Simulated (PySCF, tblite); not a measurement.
# C3H8OSeSi2: geometry, infrared bands and NMR shifts

What infrared bands and NMR shifts should C3H8OSeSi2 (`[SiH3]C[Si@]1([SeH])C=CO1`) show?

Programs: tblite 0.8.0 and PySCF 2.14.0, with density-fitted response routines of our own. Each step states its level of theory. These are calculated values for one molecule in the gas phase, unless marked as measured. Atoms are numbered from 0 throughout.

## 1. The starting structure

15 atoms, charge 0, multiplicity 1; geometry from: force field or distance geometry start.

Bonds of the start (Å): Si0–C1 1.88, C1–Si2 1.85, Si2–Se3 2.26, Si2–C4 1.84, C4–C5 1.33, C5–O6 1.37, O6–Si2 1.70, Si0–H7 1.47, Si0–H8 1.48, Si0–H9 1.47, C1–H10 1.10, C1–H11 1.10, Se3–H12 1.52, C4–H13 1.07, C5–H14 1.08.

## 2. Geometry optimisation with GFN2-xTB

Job settings and geometry (Å):

```
{"job": {"kind": "relax", "xc": "GFN2-xTB", "basis": "xTB"}, "charge": 0, "multiplicity": 1}
Si     2.132400     0.170200     0.623200
C      0.905800     0.494600    -0.760900
Si    -0.840900     0.311600    -0.176400
Se    -1.739200     2.059900     0.935500
C     -1.304200    -1.357200     0.435900
C     -2.001200    -1.641400    -0.665000
O     -1.804300    -0.463100    -1.340800
H      2.519500     1.452200     1.219400
H      1.618400    -0.773300     1.636300
H      3.298000    -0.491100     0.014300
H      1.041400    -0.216100    -1.587600
H      1.041700     1.530900    -1.092300
H     -1.247500     3.359900     0.321700
H     -1.076100    -1.891300     1.334400
H     -2.548300    -2.537700    -0.919500
```

On the command line:

```
$ OMP_NUM_THREADS=1 python probes_run.py task.json out
```

This one command runs all jobs of the session in turn.

The log of the run:

```text
step      E/eV     max force
  0    -575.82037    3.281
  1    -576.08111    1.474
  2    -576.21264    0.906
  3    -576.29042    0.846
  4    -576.31860    0.648
  5    -576.34344    0.421
  6    -576.36204    0.365
  7    -576.37378    0.350
  8    -576.38324    0.321
  9    -576.39638    0.396
 10    -576.41038    0.381
 11    -576.42151    0.298
 12    -576.42708    0.144
 13    -576.42964    0.118
 14    -576.43214    0.182
 15    -576.43560    0.229
 16    -576.43950    0.201
 17    -576.44273    0.171
 18    -576.44484    0.098
 19    -576.44624    0.104
 20    -576.44768    0.142
 21    -576.44969    0.175
 22    -576.45199    0.147
 23    -576.45401    0.103
 24    -576.45571    0.099
 25    -576.45744    0.117
 26    -576.45952    0.131
 27    -576.46212    0.160
 28    -576.46495    0.135
 29    -576.46746    0.105
 30    -576.46927    0.086
 31    -576.47056    0.087
 32    -576.47164    0.079
 33    -576.47256    0.063
 34    -576.47325    0.070
 35    -576.47379    0.073
 36    -576.47430    0.058
 37    -576.47487    0.062
 38    -576.47554    0.067
 39    -576.47640    0.074
 40    -576.47746    0.082
 41    -576.47862    0.084
 42    -576.47970    0.081
 43    -576.48056    0.074
 44    -576.48130    0.066
 45    -576.48212    0.068
 46    -576.48315    0.076
 47    -576.48449    0.100
 48    -576.48623    0.110
 49    -576.48851    0.124
 50    -576.49127    0.125
 51    -576.49405    0.126
 52    -576.49639    0.112
 53    -576.49848    0.101
 54    -576.50080    0.152
 55    -576.49484    0.444
 56    -576.50512    0.134
 57    -576.50703    0.112
 58    -576.51166    0.097
 59    -576.51261    0.091
 60    -576.51529    0.119
 61    -576.51814    0.112
 62    -576.52025    0.124
 63    -576.52191    0.094
 64    -576.52369    0.116
 65    -576.52548    0.200
 66    -576.52846    0.172
 67    -576.53871    0.184
 68    -576.54516    0.139
 69    -576.54678    0.385
 70    -576.55213    0.151
 71    -576.55467    0.111
 72    -576.55745    0.119
 73    -576.55957    0.121
 74    -576.56228    0.111
 75    -576.56415    0.097
 76    -576.56494    0.080
 77    -576.56564    0.057
 78    -576.56612    0.045
 79    -576.56665    0.039
 80    -576.56679    0.032
 81    -576.56703    0.038
 82    -576.56726    0.036
 83    -576.56749    0.034
 84    -576.56763    0.022
 85    -576.56772    0.018
 86    -576.56779    0.020
 87    -576.56789    0.027
 88    -576.56804    0.032
 89    -576.56819    0.035
 90    -576.56831    0.025
 91    -576.56838    0.020
 92    -576.56843    0.014
 93    -576.56848    0.024
 94    -576.56853    0.027
 95    -576.56859    0.026
 96    -576.56868    0.031
 97    -576.56883    0.039
 98    -576.56901    0.043
 99    -576.56921    0.042
100    -576.56941    0.042
101    -576.56962    0.037
102    -576.56986    0.039
103    -576.57011    0.043
104    -576.57033    0.042
105    -576.57055    0.036
106    -576.57080    0.032
107    -576.57102    0.035
108    -576.57120    0.028
109    -576.57129    0.016
110    -576.57133    0.017
111    -576.57136    0.016
112    -576.57142    0.019
113    -576.57151    0.029
114    -576.57166    0.038
115    -576.57190    0.042
116    -576.57225    0.039
117    -576.57262    0.038
118    -576.57287    0.033
119    -576.57300    0.030
120    -576.57309    0.028
121    -576.57324    0.031
122    -576.57346    0.037
123    -576.57377    0.043
124    -576.57405    0.050
125    -576.57435    0.043
126    -576.57458    0.028
127    -576.57474    0.015
128    -576.57477    0.013
129    -576.57479    0.010
130    -576.57481    0.009
```

Relaxation path: (not every step is listed)

```
step  energy from step 0 (eV)  largest force (eV/Å)
   0                   0.0000                3.2811
   1                  -0.2607                1.4743
   2                  -0.3923                0.9064
   3                  -0.4701                0.8464
   4                  -0.4982                0.6485
   5                  -0.5231                0.4211
   6                  -0.5417                0.3653
   7                  -0.5534                0.3499
   8                  -0.5629                0.3213
  19                  -0.6259                0.1037
  30                  -0.6489                0.0857
  41                  -0.6582                0.0844
  52                  -0.6760                0.1118
  63                  -0.7015                0.0944
  74                  -0.7419                0.1106
  85                  -0.7473                0.0181
  96                  -0.7483                0.0306
 107                  -0.7506                0.0350
 118                  -0.7525                0.0334
 125                  -0.7540                0.0432
 126                  -0.7542                0.0279
 127                  -0.7544                0.0147
 128                  -0.7544                0.0131
 129                  -0.7544                0.0105
 130                  -0.7544                0.0092
```

Close pairs (by a distance rule), those that changed most:

```csv
bond,before (Å),after (Å),change (Å)
Se3–H12,1.519,1.438,-0.081
Si2–C4,1.837,1.891,+0.054
C1–Si2,1.851,1.889,+0.038
Si0–C1,1.878,1.899,+0.022
Si2–Se3,2.258,2.274,+0.016
Si0–H8,1.477,1.462,-0.015
Si2–O6,1.698,1.709,+0.011
C1–H10,1.099,1.088,-0.011
```

The end geometry stands in the next job.

## 3. Vibrational analysis with GFN2-xTB

Job settings and geometry (Å):

```
{"job": {"kind": "ir", "xc": "GFN2-xTB", "basis": "xTB"}, "charge": 0, "multiplicity": 1}
Si     2.233527     0.486439     0.565161
C      0.974049     0.242155    -0.835138
Si    -0.813499     0.161151    -0.230916
Se    -1.621652     2.165125     0.478813
C     -1.533765    -1.419492     0.517535
C     -2.246545    -1.491489    -0.603773
O     -1.922099    -0.418873    -1.395737
H      1.877291     1.708431     1.296473
H      2.184904    -0.657375     1.474436
H      3.565373     0.624542    -0.023720
H      1.207655    -0.667982    -1.382830
H      1.057032     1.065929    -1.542110
H     -0.463209     2.456778     1.279305
H     -1.523526    -2.068133     1.368246
H     -2.979951    -2.179215    -0.987660
```

The log of the run:

```text
mode    cm-1     km/mol
  1      40.7      0.33
  2      86.9      0.85
  3      97.0      0.91
  4     107.5      1.76
  5     132.3      0.39
  6     146.1      9.74
  7     153.6      4.11
  8     205.7      2.19
  9     311.7      1.06
 10     413.3    110.85
 11     492.5     26.34
 12     517.8     20.25
 13     582.3    100.96
 14     615.1      1.63
 15     623.8     34.66
 16     705.6    179.67
 17     714.0     71.57
 18     722.1     26.13
 19     773.4    227.72
 20     782.7    205.60
 21     790.4    424.12
 22     818.8     48.17
 23     842.0      9.75
 24     859.7    124.73
 25     998.0      5.66
 26    1044.3     66.48
 27    1068.2     61.83
 28    1120.2     88.23
 29    1204.4     28.78
 30    1429.3      2.65
 31    1590.9     68.20
 32    2074.5    352.49
 33    2221.0    307.14
 34    2274.7    308.43
 35    2280.2    249.98
 36    2990.2     17.58
 37    3003.2     12.55
 38    3095.7     45.46
 39    3162.2     26.31
```

The strongest bands and the atoms that carry them (share of the mass-weighted mode):

| cm⁻¹ | km/mol | atoms |
| --- | --- | --- |
| 706 | 179.7 | C1 34 %, H10 25 %, H7 14 %, H11 10 % |
| 773 | 227.7 | H9 53 %, H8 34 % |
| 783 | 205.6 | H7 55 %, H8 27 %, H9 13 % |
| 790 | 424.1 | H7 30 %, H8 26 %, H9 25 %, Si0 15 % |
| 2074 | 352.5 | H12 99 % |
| 2221 | 307.1 | H7 97 % |
| 2275 | 308.4 | H9 97 % |
| 2280 | 250.0 | H8 97 % |

## 4. NMR shieldings: PBE0/pcSseg-1

Settings changed since step 3:

```diff
@@ -1,2 +1,2 @@
-{"job": {"kind": "ir", "xc": "GFN2-xTB", "basis": "xTB"}, "charge": 0, "multiplicity": 1}
+{"job": {"kind": "nmr", "xc": "PBE0", "basis": "pcSseg-1"}, "charge": 0, "multiplicity": 1}
 Si     2.233527     0.486439     0.565161
```

Level: GIAO PBE0/pcSseg-1 NMR shielding, non-relativistic, gas phase.

The log of the run:

```text
coarse grid: 60656 points
cycle   1  E = -3173.7470109023  dE = -1.090e-01  |g| = 9.793e-01  |ddm| = 3.726e+00
cycle   2  E = -3173.6255655295  dE =  1.214e-01  |g| = 1.154e+00  |ddm| = 1.579e+00
cycle   3  E = -3173.8527679493  dE = -2.272e-01  |g| = 2.951e-01  |ddm| = 1.194e+00
cycle   4  E = -3173.8660887217  dE = -1.332e-02  |g| = 9.833e-02  |ddm| = 2.713e-01
cycle   5  E = -3173.8681942016  dE = -2.105e-03  |g| = 3.126e-02  |ddm| = 1.010e-01
cycle   6  E = -3173.8684219945  dE = -2.278e-04  |g| = 7.525e-03  |ddm| = 3.032e-02
cycle   7  E = -3173.8684364261  dE = -1.443e-05  |g| = 1.369e-03  |ddm| = 8.121e-03
cycle   8  E = -3173.8684368239  dE = -3.978e-07  |g| = 2.527e-04  |ddm| = 1.472e-03
final grid: 124736 points
cycle   9  E = -3173.8685193441  dE = -6.502e-08  |g| = 2.783e-04  |ddm| = 2.127e-03
cycle  10  E = -3173.8685193306  dE =  1.349e-08  |g| = 3.615e-04  |ddm| = 7.611e-04
cycle  11  E = -3173.8685193672  dE = -3.664e-08  |g| = 4.368e-05  |ddm| = 4.145e-04
cycle  12  E = -3173.8685193676  dE = -3.802e-10  |g| = 1.059e-05  |ddm| = 4.068e-05
converged SCF energy = -3173.8685193676

GIAO shielding tensors (ppm)
atom      isotropic    diamagn.    paramagn.     s11        s22        s33       span
  0 Si     426.311     879.841    -453.530    406.357    411.047    461.528     55.171
  1 C      182.323     260.646     -78.323    166.667    177.966    202.334     35.666
  2 Si     285.051     877.919    -592.869    254.269    266.071    334.813     80.544
  3 Se    2145.997    3002.261    -856.263   1997.277   2080.545   2360.170    362.893
  4 C       70.651     258.188    -187.537    -15.752     87.821    139.884    155.637
  5 C       15.122     257.111    -241.989   -100.158     48.806     96.719    196.877
  6 O      174.899     398.077    -223.178    104.852    190.898    228.946    124.095
  7 H       27.829      29.760      -1.931     23.285     28.837     31.366      8.081
  8 H       27.811      29.392      -1.581     24.198     26.191     33.043      8.846
  9 H       27.575      28.296      -0.720     23.890     24.952     33.884      9.995
 10 H       30.992      32.344      -1.352     25.641     28.381     38.954     13.313
 11 H       31.118      31.557      -0.440     26.703     29.053     37.596     10.893
 12 H       31.052      31.716      -0.664     20.231     26.811     46.114     25.883
 13 H       26.513      32.839      -6.326     25.953     26.441     27.144      1.192
 14 H       24.127      29.836      -5.709     22.282     23.220     26.880      4.598
```

Wall time 38 s (1 thread of Arm Neoverse V2, shared host); peak memory 1 GiB.

Shifts follow as δ = σ(reference) − σ, with reference shieldings (ppm) from runs at the same level and on the same kind of geometry: ¹H TMS 31.72, ¹³C TMS 186.9, ²⁹Si TMS 349.2, ¹⁷O H2O 336.1, ⁷⁷Se Me2Se 1758. The references are single molecules in the gas phase, so shifts against H2O, NH3, PH3, H3PO4 or CFCl3 are not on the usual liquid scales and can be off by tens of ppm. Atoms listed in one row are averaged.

```
     atoms                                                  environment  σ (ppm)  δ (ppm)
        C5                                 alkene carbon bearing oxygen     15.1    171.8
        C4                β carbon of an enol-ether or enamine type C=C     70.7    116.3
        C1                                       sp3 CH2 bonded to 2 Si    182.3      4.6
       H14                  hydrogen on an alkene carbon bearing oxygen    24.13     7.59
       H13  hydrogen on a β carbon of an enol-ether or enamine type C=C    26.51     5.20
H7, H8, H9                            hydrogen on a silicon bonded to C    27.74     3.98
       H10                        hydrogen on an sp3 CH2 bonded to 2 Si    30.99     0.72
       H12                          hydrogen on a selenium bonded to Si    31.05     0.67
       H11                        hydrogen on an sp3 CH2 bonded to 2 Si    31.12     0.60
       Si2           silicon bonded to 2 C, O, Se, in a 4-membered ring    285.1     64.1
       Si0                                     silicon bonded to C, 3 H    426.3    -77.2
       Se3                                     selenium bonded to Si, H     2146     -388
        O6                 oxygen bonded to C, Si, in a 4-membered ring    174.9    161.2
```

Charges from the same density, by scheme (e):

| atoms | Mulliken | IAO | Hirshfeld | ESP fit |
| --- | --- | --- | --- | --- |
| Si0 | 0.47 | 0.61 | 0.32 | 0.34 |
| C1 | -0.85 | -0.84 | -0.24 | -0.47 |
| Si2 | 1.12 | 1.12 | 0.39 | 0.59 |
| Se3 | -0.40 | -0.20 | -0.07 | -0.21 |
| C4 | -0.47 | -0.55 | -0.21 | -0.74 |
| C5 | 0.19 | 0.09 | 0.04 | 0.29 |
| O6 | -0.56 | -0.63 | -0.25 | -0.40 |

Mayer bond orders: Si0–C1 0.91, C1–Si2 0.93, Si2–Se3 0.99, Si2–C4 0.89, C4–C5 1.72, C5–O6 0.96, O6–Si2 0.89.

Ring of atoms Si2, C4, C5, O6: NICS(0) -1.4, NICS(1) -0.5, NICS(1)zz 4.7 ppm (means of both faces).

Orbitals, density, ELF and potential are computed afterwards from the orbital file.

Frontier orbitals at PBE0/pcSseg-1, with the share of their density that lies nearest to each atom:

```csv
orbital,energy (eV),lies on
HOMO,-6.71,C4 33 %; O6 25 %; Se3 16 %
LUMO,-0.38,"Si2 32 %; Se3 18 %; C4, C5 about 8 % each"
```

ELF in a plane through or near 5 of the atoms.

Values, 10 rows by 14 columns:
```
0.00 0.00 0.00 0.00 0.00 0.00 0.00 0.01 0.00 0.00 0.00 0.00 0.00 0.00
0.00 0.00 0.00 0.00 0.00 0.02 0.23 0.70 0.69 0.19 0.00 0.00 0.00 0.00
0.00 0.00 0.00 0.00 0.00 0.31 0.67 0.41 0.75 0.46 0.01 0.00 0.00 0.00
0.00 0.00 0.00 0.12 0.12 0.05 0.49 0.34 0.65 0.04 0.00 0.00 0.00 0.00
0.00 0.00 0.01 0.25 0.75 0.16 0.31 0.14 0.09 0.17 0.22 0.07 0.00 0.00
0.00 0.00 0.42 0.81 0.07 0.76 0.77 0.43 0.19 0.43 0.22 0.99 0.58 0.00
0.00 0.00 0.99 1.00 0.78 0.46 0.58 0.12 0.07 0.58 0.60 0.98 0.39 0.00
0.00 0.00 0.11 0.62 0.07 0.01 0.08 0.01 0.00 0.08 0.02 0.00 0.00 0.00
0.00 0.00 0.00 0.00 0.00 0.00 0.00 0.00 0.00 0.00 0.00 0.00 0.00 0.00
0.00 0.00 0.00 0.00 0.00 0.00 0.00 0.00 0.00 0.00 0.00 0.00 0.00 0.00
```
The map spans 12.7 Å across and 10.6 Å up, centred on the molecule. Atoms in the plane (x, y in Å): Si2 (0.7, 0.5), Se3 (0.4, 2.7), C5 (2.7, -0.4), H9 (-3.4, -1.2), H14 (3.7, -0.7).

log10 of the density (e/Å³) in the same plane.

Values, 10 rows by 14 columns:
```
-4.0 -4.0 -4.0 -4.0 -4.0 -4.0 -3.1 -2.7 -2.9 -3.7 -4.0 -4.0 -4.0 -4.0
-4.0 -4.0 -4.0 -4.0 -3.7 -2.5 -1.5 -1.0 -1.3 -2.1 -3.4 -4.0 -4.0 -4.0
-4.0 -4.0 -4.0 -3.8 -2.9 -1.6 -0.4  0.8 -0.2 -1.5 -2.8 -4.0 -4.0 -4.0
-4.0 -4.0 -3.3 -2.5 -2.0 -1.6 -0.6  0.1 -0.4 -1.6 -2.5 -3.4 -4.0 -4.0
-4.0 -3.9 -2.6 -1.6 -0.8 -1.1 -0.8  0.1 -0.2 -0.6 -0.9 -1.9 -2.9 -4.0
-4.0 -3.2 -1.9 -0.8 -0.4 -0.2  0.0 -0.3 -0.4  0.0  0.5 -0.4 -1.9 -3.9
-4.0 -3.0 -1.4 -0.1 -0.5 -0.7 -0.6 -1.2 -1.4 -0.9 -0.7 -0.9 -2.2 -4.0
-4.0 -3.7 -2.5 -2.0 -2.1 -2.2 -2.1 -2.5 -2.7 -2.4 -2.5 -3.0 -3.8 -4.0
-4.0 -4.0 -3.9 -3.5 -3.5 -3.7 -3.9 -4.0 -4.0 -4.0 -4.0 -4.0 -4.0 -4.0
-4.0 -4.0 -4.0 -4.0 -4.0 -4.0 -4.0 -4.0 -4.0 -4.0 -4.0 -4.0 -4.0 -4.0
```
The map spans 12.7 Å across and 10.6 Å up, centred on the molecule. Atoms in the plane (x, y in Å): Si2 (0.7, 0.5), Se3 (0.4, 2.7), C5 (2.7, -0.4), H9 (-3.4, -1.2), H14 (3.7, -0.7).

On the surface of density 0.002 e/bohr³ the electrostatic potential runs from -1.41 V near O6 to 1.34 V near Si2.

## 5. Results

| quantity | value |
| --- | --- |
| strongest single infrared mode (GFN2-xTB) | 790 cm⁻¹, 424 km/mol |
| zero-point energy (GFN2-xTB) | 58.7 kcal/mol |
| ¹³C shifts against TMS (PBE0/pcSseg-1) | 171.8, 116.3, 4.6 ppm |
| ¹H shifts against TMS (PBE0/pcSseg-1, means over atoms taken as alike) | 7.59, 5.20, 3.98, 0.72, 0.67, 0.60 ppm |
| ²⁹Si shifts against TMS (PBE0/pcSseg-1) | 64.1, -77.2 ppm |
| ⁷⁷Se shifts against Me2Se (PBE0/pcSseg-1) | -388 ppm |
| ¹⁷O shifts against H2O (PBE0/pcSseg-1) | 161.2 ppm |
| surface potential, least and greatest | -1.41 V and 1.34 V |

**Reading.** Over 130 steps the energy fell by 0.754 eV; of the close pairs, Se3–H12 changed most, 1.519 to 1.438 Å. No mode is imaginary among the 39: a minimum at this level. The strongest single mode, at 790 cm⁻¹, moves mainly H7, H8 and H9. GFN2-xTB is a fitted tight-binding method: band positions and strengths are rough. Its intensities can rank the bands wrongly. C5 (alkene carbon bearing oxygen) lies farthest downfield among carbon, at 171.8 ppm; an sp2 carbon further deshielded by the attached heteroatom. The most deshielded hydrogen is H14 (hydrogen on an alkene carbon bearing oxygen), at 7.59 ppm: attached to an sp2 carbon and in the plane of the double bond. At PBE0/pcSseg-1: Shielding is most anisotropic at Se3 (span 363 ppm, paramagnetic term -856 ppm). At PBE0/pcSseg-1, counted by nearest atom on the grid, the HOMO lies on C4 33 %; O6 25 %, the LUMO on Si2 32 %; Se3 18 %. Spin-orbit coupling is left out, which matters for shieldings and couplings at and beside the heavy atoms.
